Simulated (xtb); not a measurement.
# A workflow on BGe2H6O (SMILES [BH2][GeH][O][GeH3])

Wanted: a geometry optimisation (GFN-FF), then the harmonic vibrations (GFN-FF) of BGe2H6O. 

The results are computed with xtb 6.7.1.

6 further runs of the same task are left out: 6 set aside as unsound or not needed.

### 1 Starting point

BGe2H6O has 10 atoms, charge 0, and is taken as a doublet. As SMILES, `[BH2][GeH][O][GeH3]`. The shape comes from GFN2-xTB, which is rough for such elements, and wasn't checked as a minimum. This is one conformer, not always the lowest. The run starts from this shape.

Bond lengths: B1–Ge2 1.930 Å, Ge2–O3 1.777 Å, O3–Ge4 1.734 Å, B1–H5 1.166 Å, B1–H6 1.169 Å, Ge2–H7 1.553 Å, Ge4–H8 1.502 Å, Ge4–H9 1.503 Å, Ge4–H10 1.497 Å. Some angles: B1–Ge2–O3 120.9°, Ge2–O3–Ge4 143.9°, B1–Ge2–H7 143.5°, O3–Ge2–H7 95.6°, Ge2–B1–H5 118.3°, Ge2–B1–H6 116.8°, O3–Ge4–H8 107.1°, O3–Ge4–H9 110.1°, O3–Ge4–H10 104.0°, H5–B1–H6 124.9°.

### 2 A geometry optimisation at GFN-FF (run 1)

Input file struc.tmol:

```
$coord
     -3.119862242712      2.854488003031      1.056111239270  b
     -0.110700156381      2.658806862826     -0.996868325263  ge
      1.742573151301     -0.140803493546     -1.082813069411  o
      1.906658070702     -3.239217344744     -0.029177371364  ge
     -4.258819075285      4.740415778146      1.063802424597  h
     -3.653672078396      1.051897150012      2.216195209916  h
      1.565789272342      4.167394125376     -2.873895490331  h
      0.505917478085     -4.834372961063     -1.911873714806  h
      0.743607230040     -3.452888677655      2.554172727305  h
      4.678508350303     -3.805700545123      0.004308575564  h
$end
```

Launch:

```sh
$ xtb -o tight --norestart --chrg 0 -u 1 --gfnff -- struc.tmol | tee xtb.out
```

Standard output:

```text
* xtb version 6.7.1
   ID    Z sym.   atoms
    1    5 b      1
    2   32 ge     2, 4
    3    8 o      3
    4    1 h      5-10

           -------------------------------------------------
          |                Calculation Setup                |
           -------------------------------------------------

          program call               : xtb -o tight --norestart --chrg 0 -u 1 --gfnff -- struc.tmol
          coordinate file            : struc.tmol
          omp threads                :                     1

          ==================== Thresholds ====================
          CN  :   150.00000
          rep :   500.00000
          disp:  2500.00000
          HB1 :   250.00000
          HB2 :   450.00000

          Pauling EN used:
          Z : 1  EN :  2.20
          Z : 5  EN :  2.04
          Z : 8  EN :  3.44
          Z :32  EN :  2.01
          electric field strengths (au): 0.000

           -------------------------------------------------
          |           Force Field Initialization            |
           -------------------------------------------------

          distances ...
          ----------------------------------------
          generating topology and atomic info file ...
          pair mat ...
          computing topology distances matrix with Floyd-Warshall algo ...
          making topology EEQ charges ...
          #fragments for EEQ constrain: 1
          ----------------------------------------
          generating topology and atomic info file ...
          pair mat ...
          computing topology distances matrix with Floyd-Warshall algo ...
          making topology EEQ charges ...
          #fragments for EEQ constrain: 1
          rings ...
          # BATM   34
          # H in HB   6

  atom   neighbors  erfCN metchar sp-hybrid imet pi  qest     coordinates
    1  b       3    2.75   0.02         2    0    0  -0.115   -3.119862    2.854488    1.056111
    2  ge      3    2.80   0.04         2    0    0   0.242   -0.110700    2.658807   -0.996868
    3  o       2    1.91   0.00         3    0    0  -0.396    1.742573   -0.140803   -1.082813
[... 6 lines of this table left out ...]
   10  h       1    0.96   0.01         0    0    0  -0.012    4.678508   -3.805701    0.004309

          #atoms :   10
          #bonds :   9
          #angl  :   13
          #tors  :   9
          #nmol  :   1
          #optfrag :   1
           -------------------------------------------------
          |                   G F N - F F                   |
          |          A general generic force-field          |
          |                  Version 1.0.3                  |
           -------------------------------------------------
          Number of HB bonds (bound hydrogen)     0
          Number of HB bonds (unbound hydrogen)   0
          Number of XB bonds                      0

 E+G (total)                   0 d,  0 h,  0 min,  0.000 sec
 distance/D3 list               ...        0 min,  0.000 sec (  1.255%)
 non bonded repulsion           ...        0 min,  0.000 sec (  7.492%)
 dCN                            ...        0 min,  0.000 sec (  4.833%)
 EEQ energy and q               ...        0 min,  0.000 sec ( 17.210%)
 D3                             ...        0 min,  0.000 sec ( 11.235%)
 EEQ gradient                   ...        0 min,  0.000 sec (  3.050%)
 bonds                          ...        0 min,  0.000 sec (  9.343%)
 bend and torsion               ...        0 min,  0.000 sec ( 14.773%)
 bonded ATM                     ...        0 min,  0.000 sec (  4.351%)
 HB/XB (incl list setup)        ...        0 min,  0.000 sec ( 17.495%)

         :::::::::::::::::::::::::::::::::::::::::::::::::::::
         ::                     SUMMARY                     ::
         :::::::::::::::::::::::::::::::::::::::::::::::::::::
         :: total energy              -0.818912609418 Eh    ::
         :: gradient norm              0.043751625524 Eh/a0 ::
         ::.................................................::
         :: bond energy               -0.824275867161 Eh    ::
         :: angle energy               0.044073812539 Eh    ::
         :: torsion energy             0.001349661613 Eh    ::
         :: repulsion energy           0.035251185468 Eh    ::
         :: electrostat energy        -0.071074147523 Eh    ::
         :: dispersion energy         -0.004211996233 Eh    ::
         :: HB energy                  0.000000000000 Eh    ::
         :: XB energy                  0.000000000000 Eh    ::
         :: bonded atm energy         -0.000025258121 Eh    ::
         :: external energy            0.000000000000 Eh    ::
         :: add. restraining           0.000000000000 Eh    ::
         :: total charge              -0.000000000000 e     ::
         :::::::::::::::::::::::::::::::::::::::::::::::::::::

      -----------------------------------------------------------
     |                   =====================                   |
     |                        A N C O P T                        |
     |                   =====================                   |
     |               Approximate Normal Coordinate               |
     |                Rational Function Optimizer                |
      -----------------------------------------------------------

[... 11 lines left out ...]
          :   energy convergence         0.1000000E-05 Eh   :
          :   grad. convergence          0.8000000E-03 Eh/α :
[... 20 lines left out ...]
 * total energy  :    -0.8189126 Eh     change        0.0000000E+00 Eh
[... 8 lines left out ...]
 * total energy  :    -0.8258215 Eh     change       -0.6908901E-02 Eh
[... 8 lines left out ...]
 * total energy  :    -0.8323282 Eh     change       -0.6506676E-02 Eh
[... 8 lines left out ...]
 * total energy  :    -0.8340804 Eh     change       -0.1752255E-02 Eh
[... 8 lines left out ...]
 * total energy  :    -0.8355772 Eh     change       -0.1496772E-02 Eh
[... 8 lines left out ...]
 * total energy  :    -0.8370643 Eh     change       -0.1487100E-02 Eh
[... 8 lines left out ...]
 * total energy  :    -0.8378516 Eh     change       -0.7873066E-03 Eh
[... 8 lines left out ...]
 * total energy  :    -0.8382090 Eh     change       -0.3573812E-03 Eh
[... 8 lines left out ...]
 * total energy  :    -0.8383963 Eh     change       -0.1873071E-03 Eh
[... 8 lines left out ...]
 * total energy  :    -0.8385480 Eh     change       -0.1516983E-03 Eh
[... 8 lines left out ...]
 * total energy  :    -0.8386980 Eh     change       -0.1500046E-03 Eh
[... 8 lines left out ...]
 * total energy  :    -0.8387920 Eh     change       -0.9398076E-04 Eh
[... 8 lines left out ...]
 * total energy  :    -0.8388734 Eh     change       -0.8137659E-04 Eh
[... 8 lines left out ...]
 * total energy  :    -0.8388915 Eh     change       -0.1817298E-04 Eh
[... 8 lines left out ...]
 * total energy  :    -0.8389668 Eh     change       -0.7529262E-04 Eh
[... 8 lines left out ...]
 * total energy  :    -0.8389938 Eh     change       -0.2699306E-04 Eh
[... 8 lines left out ...]
 * total energy  :    -0.8390206 Eh     change       -0.2679287E-04 Eh
[... 8 lines left out ...]
 * total energy  :    -0.8390278 Eh     change       -0.7213315E-05 Eh
[... 8 lines left out ...]
 * total energy  :    -0.8390298 Eh     change       -0.1986512E-05 Eh
[... 8 lines left out ...]
 * total energy  :    -0.8390314 Eh     change       -0.1604153E-05 Eh
[... 19 lines left out ...]
 * total energy  :    -0.8390328 Eh     change       -0.1379838E-05 Eh
[... 8 lines left out ...]
 * total energy  :    -0.8390345 Eh     change       -0.1732833E-05 Eh
[... 8 lines left out ...]
 * total energy  :    -0.8390372 Eh     change       -0.2641836E-05 Eh
[... 8 lines left out ...]
 * total energy  :    -0.8390390 Eh     change       -0.1788968E-05 Eh
[... 8 lines left out ...]
 * total energy  :    -0.8390409 Eh     change       -0.1982198E-05 Eh
[... 8 lines left out ...]
 * total energy  :    -0.8390440 Eh     change       -0.3054133E-05 Eh
[... 8 lines left out ...]
 * total energy  :    -0.8390482 Eh     change       -0.4192999E-05 Eh
[... 8 lines left out ...]
 * total energy  :    -0.8390524 Eh     change       -0.4245771E-05 Eh
[... 8 lines left out ...]
 * total energy  :    -0.8390564 Eh     change       -0.3915395E-05 Eh
[... 8 lines left out ...]
 * total energy  :    -0.8390596 Eh     change       -0.3275209E-05 Eh
[... 8 lines left out ...]
 * total energy  :    -0.8390630 Eh     change       -0.3415519E-05 Eh
[... 8 lines left out ...]
 * total energy  :    -0.8390652 Eh     change       -0.2131266E-05 Eh
[... 8 lines left out ...]
 * total energy  :    -0.8390679 Eh     change       -0.2741291E-05 Eh
[... 8 lines left out ...]
 * total energy  :    -0.8390691 Eh     change       -0.1190317E-05 Eh
[... 8 lines left out ...]
 * total energy  :    -0.8390699 Eh     change       -0.8239177E-06 Eh
[... 4 lines left out ...]
   *** GEOMETRY OPTIMIZATION CONVERGED AFTER 35 ITERATIONS ***

------------------------------------------------------------------------
 total energy gain   :        -0.0201573 Eh      -12.6489 kcal/mol
 total RMSD          :         0.8729583 a0        0.4619 Å
 total power (kW/mol):        -1.5120871 (step)-7318.1698 (real)
------------------------------------------------------------------------

 ANCopt (total)                0 d,  0 h,  0 min,  0.007 sec
 optimizer setup                ...        0 min,  0.000 sec (  1.035%)
 model hessian                  ...        0 min,  0.000 sec (  3.090%)
 ANC generation                 ...        0 min,  0.000 sec (  5.679%)
 coordinate transformation      ...        0 min,  0.000 sec (  2.014%)
 single point calculation       ...        0 min,  0.002 sec ( 31.396%)
 optimization log               ...        0 min,  0.001 sec ( 17.490%)
 hessian update                 ...        0 min,  0.000 sec (  2.000%)
 rational function              ...        0 min,  0.002 sec ( 22.472%)

================
 final structure:
================
$coord
       -2.95887470473364        2.13061703200937        0.66390087091238      b
        0.34218966615193        2.47014088530113       -1.17757592787826      ge
        2.79232162592009        0.21744211628436       -0.83395368467053      o
[... 6 lines of this table left out ...]
        4.09464218058345       -4.68066005929678        0.18144927399575      h
$eht charge=0 unpaired=1
$end

 Bond Distances (Angstroems)
 ---------------------------
B1-Ge2=2.0083        B1-H5=1.1599         B1-H6=1.1596         Ge2-B1=2.0083        Ge2-O3=1.7706        Ge2-Ge4=3.0172
Ge2-H7=1.5042        O3-Ge2=1.7706        O3-Ge4=1.7973        Ge4-Ge2=3.0172       Ge4-O3=1.7973        Ge4-H8=1.5394
Ge4-H9=1.5399        Ge4-H10=1.5403       H5-B1=1.1599         H6-B1=1.1596         H7-Ge2=1.5042        H8-Ge4=1.5394
H9-Ge4=1.5399        H10-Ge4=1.5403
 B  H  Rav=1.1597 sigma=0.0002  Rmin=1.1596  Rmax=1.1599     2
 Ge H  Rav=1.5309 sigma=0.0154  Rmin=1.5042  Rmax=1.5403     4
 Ge B  Rav=2.0083 sigma=0.0000  Rmin=2.0083  Rmax=2.0083     1
 Ge O  Rav=1.7840 sigma=0.0133  Rmin=1.7706  Rmax=1.7973     2
 Ge Ge Rav=3.0172 sigma=0.0000  Rmin=3.0172  Rmax=3.0172     1

 selected bond angles (degree)
 --------------------
H5-B1-Ge2=116.86               H6-B1-Ge2=116.56               H6-B1-H5=115.89                O3-Ge2-B1=121.79
Ge4-Ge2-B1= 91.80              Ge4-Ge2-O3= 32.53              H7-Ge2-B1=118.49               H7-Ge2-O3=119.71
H7-Ge2-Ge4=147.21              Ge4-O3-Ge2=115.48              O3-Ge4-Ge2= 31.99              H8-Ge4-Ge2= 91.13
H8-Ge4-O3=109.74               H9-Ge4-Ge2= 93.35              H9-Ge4-O3=110.00               H9-Ge4-H8=109.01
H10-Ge4-Ge2=141.79             H10-Ge4-O3=109.84              H10-Ge4-H8=109.10              H10-Ge4-H9=109.12

 selected dihedral angles (degree)
 ---------------------------------
O3-Ge2-B1-H5=165.58           O3-Ge2-B1-H6= 22.42           Ge4-Ge2-B1-H5=178.95          Ge4-Ge2-B1-H6= 35.78
H7-Ge2-B1-H5=345.89           H7-Ge2-B1-H6=202.73           Ge4-O3-Ge2-B1= 25.45          Ge4-O3-Ge2-H7=205.13
H8-Ge4-O3-Ge2= 57.67          H9-Ge4-O3-Ge2=297.74          H10-Ge4-O3-Ge2=177.61
           -------------------------------------------------
          |                Final Singlepoint                |
           -------------------------------------------------
         :::::::::::::::::::::::::::::::::::::::::::::::::::::
         ::                     SUMMARY                     ::
         :::::::::::::::::::::::::::::::::::::::::::::::::::::
         :: total energy              -0.839069934551 Eh    ::
         :: gradient norm              0.000312792294 Eh/a0 ::
         ::.................................................::
         :: bond energy               -0.821331418552 Eh    ::
         :: angle energy               0.022877278970 Eh    ::
         :: torsion energy             0.000773523654 Eh    ::
         :: repulsion energy           0.032372078718 Eh    ::
         :: electrostat energy        -0.069179146048 Eh    ::
         :: dispersion energy         -0.004390485114 Eh    ::
         :: HB energy                  0.000000000000 Eh    ::
         :: XB energy                  0.000000000000 Eh    ::
         :: bonded atm energy         -0.000191766179 Eh    ::
         :: external energy            0.000000000000 Eh    ::
         :: add. restraining           0.000000000000 Eh    ::
         :: total charge              -0.000000000000 e     ::
         :::::::::::::::::::::::::::::::::::::::::::::::::::::

           -------------------------------------------------
          |                Property Printout                |
           -------------------------------------------------

molecular dipole:
                 x           y           z       tot (Debye)
 q only:       -0.612      -0.133       0.145       1.633
           -------------------------------------------------
          |                Geometry Summary                 |
           -------------------------------------------------

      molecular mass/u    :      178.1131778
   center of mass at/Å    :        0.4926440      -0.0201873      -0.2548306
  moments of inertia/u·Å² :        0.7180717E+02   0.3931308E+03   0.4546692E+03
rotational constants/cm⁻¹ :        0.2347625E+00   0.4288046E-01   0.3707670E-01

 * 9 selected distances

     #   Z          #   Z                                           value/Å
     1   5          2  32                                         2.0083193 (max)
     2  32          3   8                                         1.7706397
     3   8          4  32                                         1.7972683
     1   5          5   1                                         1.1598966
     1   5          6   1                                         1.1595858 (min)
     2  32          7   1                                         1.5042152
     4  32          8   1                                         1.5394124
     4  32          9   1                                         1.5399203
     4  32         10   1                                         1.5402511

 * 4 distinct bonds (by element types)

   Z      Z             #   av. dist./Å        max./Å        min./Å
   1 H    5 B           2     1.1597412     1.1598966     1.1595858
   1 H   32 Ge          4     1.5309497     1.5402511     1.5042152
   5 B   32 Ge          1     2.0083193     2.0083193     2.0083193
   8 O   32 Ge          2     1.7839540     1.7972683     1.7706397

optimized geometry written to: xtbopt.tmol

           -------------------------------------------------
          | TOTAL ENERGY               -0.839069934551 Eh   |
          | GRADIENT NORM               0.000312792294 Eh/α |
           -------------------------------------------------

------------------------------------------------------------------------
------------------------------------------------------------------------
 total:
 * wall-time:     0 d,  0 h,  0 min,  0.012 sec
 *  cpu-time:     0 d,  0 h,  0 min,  0.012 sec
 * ratio c/w:     0.999 speedup
 SCF:
 * wall-time:     0 d,  0 h,  0 min,  0.000 sec
 *  cpu-time:     0 d,  0 h,  0 min,  0.000 sec
 * ratio c/w:     1.000 speedup
 ANC optimizer:
 * wall-time:     0 d,  0 h,  0 min,  0.008 sec
 *  cpu-time:     0 d,  0 h,  0 min,  0.008 sec
 * ratio c/w:     0.998 speedup
```

Standard error:

```text
normal termination of xtb
```

Wall time 0.026 s (1 thread of Arm Neoverse N1, shared host).

The path in brief:

```csv
step,energy from the first frame kept (eV)
0,0.0000
2,-0.3651
4,-0.4535
6,-0.5154
8,-0.5302
10,-0.5384
12,-0.5432
14,-0.5457
16,-0.5472
18,-0.5474
20,-0.5475
22,-0.5476
24,-0.5477
26,-0.5479
28,-0.5481
30,-0.5483
32,-0.5485
34,-0.5485
```

After the run. Bond lengths: B1–Ge2 2.008 Å, Ge2–O3 1.771 Å, O3–Ge4 1.797 Å, B1–H5 1.160 Å, B1–H6 1.160 Å, Ge2–H7 1.504 Å, Ge4–H8 1.539 Å, Ge4–H9 1.540 Å, Ge4–H10 1.540 Å. Some angles: B1–Ge2–O3 121.8°, Ge2–O3–Ge4 115.5°, B1–Ge2–H7 118.5°, O3–Ge2–H7 119.7°, Ge2–B1–H5 116.9°, Ge2–B1–H6 116.6°, O3–Ge4–H8 109.7°, O3–Ge4–H9 110.0°, O3–Ge4–H10 109.8°, H5–B1–H6 115.9°.

### 3 Vibrational wavenumbers at GFN-FF (symmetry threshold 0.05) (run 2)

Input file input.inp:

```
$symmetry
   desy=0.05
$thermo
   temp=100.0,300.0,500.0,1000.0
$end
```

Input file coord:

```
$coord
     -2.958876474155      2.130609513732      0.663898582104  b
      0.342191606647      2.470136606543     -1.177582834561  ge
      2.792316013531      0.217450785161     -0.833955036059  o
      1.793557962144     -2.902165793155      0.063664873139  ge
     -4.248935807654      3.901793118560      0.719059687681  h
     -2.947953857155      0.898243518818      2.475786887656  h
      0.721516331643      4.715906030310     -2.878393038507  h
     -0.102593231306     -3.926794195189     -1.890141864373  h
      0.514118889466     -2.824516946694      2.676173445911  h
      4.094639669578     -4.680662638086      0.181451502487  h
$end
```

Launch:

```sh
$ xtb --norestart --hess --input input.inp --gff --chrg 0 -u 1 -- coord > run.log 2> xtb.err
```

Standard output, shortened:

```text
* xtb version 6.7.1
[...]
         ::                     SUMMARY                     ::
         :::::::::::::::::::::::::::::::::::::::::::::::::::::
         :: total energy              -0.839069935938 Eh    ::
         :: gradient norm              0.000309546505 Eh/a0 ::
         ::.................................................::
         :: bond energy               -0.821331673571 Eh    ::
         :: angle energy               0.022877384473 Eh    ::
         :: torsion energy             0.000773534967 Eh    ::
         :: repulsion energy           0.032372228667 Eh    ::
         :: electrostat energy        -0.069179158318 Eh    ::
         :: dispersion energy         -0.004390485852 Eh    ::
         :: HB energy                  0.000000000000 Eh    ::
         :: XB energy                  0.000000000000 Eh    ::
         :: bonded atm energy         -0.000191766305 Eh    ::
         :: external energy            0.000000000000 Eh    ::
         :: add. restraining           0.000000000000 Eh    ::
         :: total charge              -0.000000000000 e     ::
[...]
molecular dipole:
                 x           y           z       tot (Debye)
 q only:       -0.612      -0.133       0.145       1.633
           -------------------------------------------------
          |               Frequency Printout                |
[...]
 projected vibrational frequencies (cm⁻¹)
eigval :       -0.00    -0.00    -0.00    -0.00     0.00     0.00
eigval :        4.59    52.51    72.10    79.41   122.63   131.75
eigval :      261.73   361.55   377.10   446.18   456.44   467.80
eigval :      518.00   576.74   678.20   736.13   743.89   869.74
eigval :     1863.19  1863.47  1901.81  1964.17  2392.61  2462.39
 reduced masses (amu)
    1:      8.33    2:      5.33    3:      8.51    4:     17.14    5:      7.72    6:     13.01
    7:      2.54    8:      1.17    9:      1.06   10:      3.13   11:      1.36   12:      6.40
[...]
          | TOTAL ENERGY               -0.839069935938 Eh   |
          | TOTAL ENTHALPY             -0.735031950493 Eh   |
          | TOTAL FREE ENERGY          -0.971212011349 Eh   |
          | GRADIENT NORM               0.000309546505 Eh/α |
[...]
```

Standard error:

```text
normal termination of xtb
```

Run time: 0.027 s. Hardware: 1 thread of Arm Neoverse N1, shared host.

### 4 Summary of results

| quantity | value |
| --- | --- |
| run 1, GFN-FF: steric energy (arbitrary zero) | -0.83907 Eh |
| run 1, GFN-FF: dipole moment (from atomic charges) | 1.63 D |
| run 1, GFN-FF: dispersion energy | -11.53 kJ/mol |
| run 2, GFN-FF: lowest harmonic wavenumber | 5 cm⁻¹ |
| run 2, GFN-FF: highest harmonic wavenumber | 2462 cm⁻¹ |
| run 2, GFN-FF: zero-point energy | 119.5 kJ/mol |

In words: The optimisation (run 1, GFN-FF) took 35 steps and changed the energy by -0.549 eV. All 24 modes (run 2, GFN-FF) are real, though the softest (5 cm⁻¹) is within numerical noise.
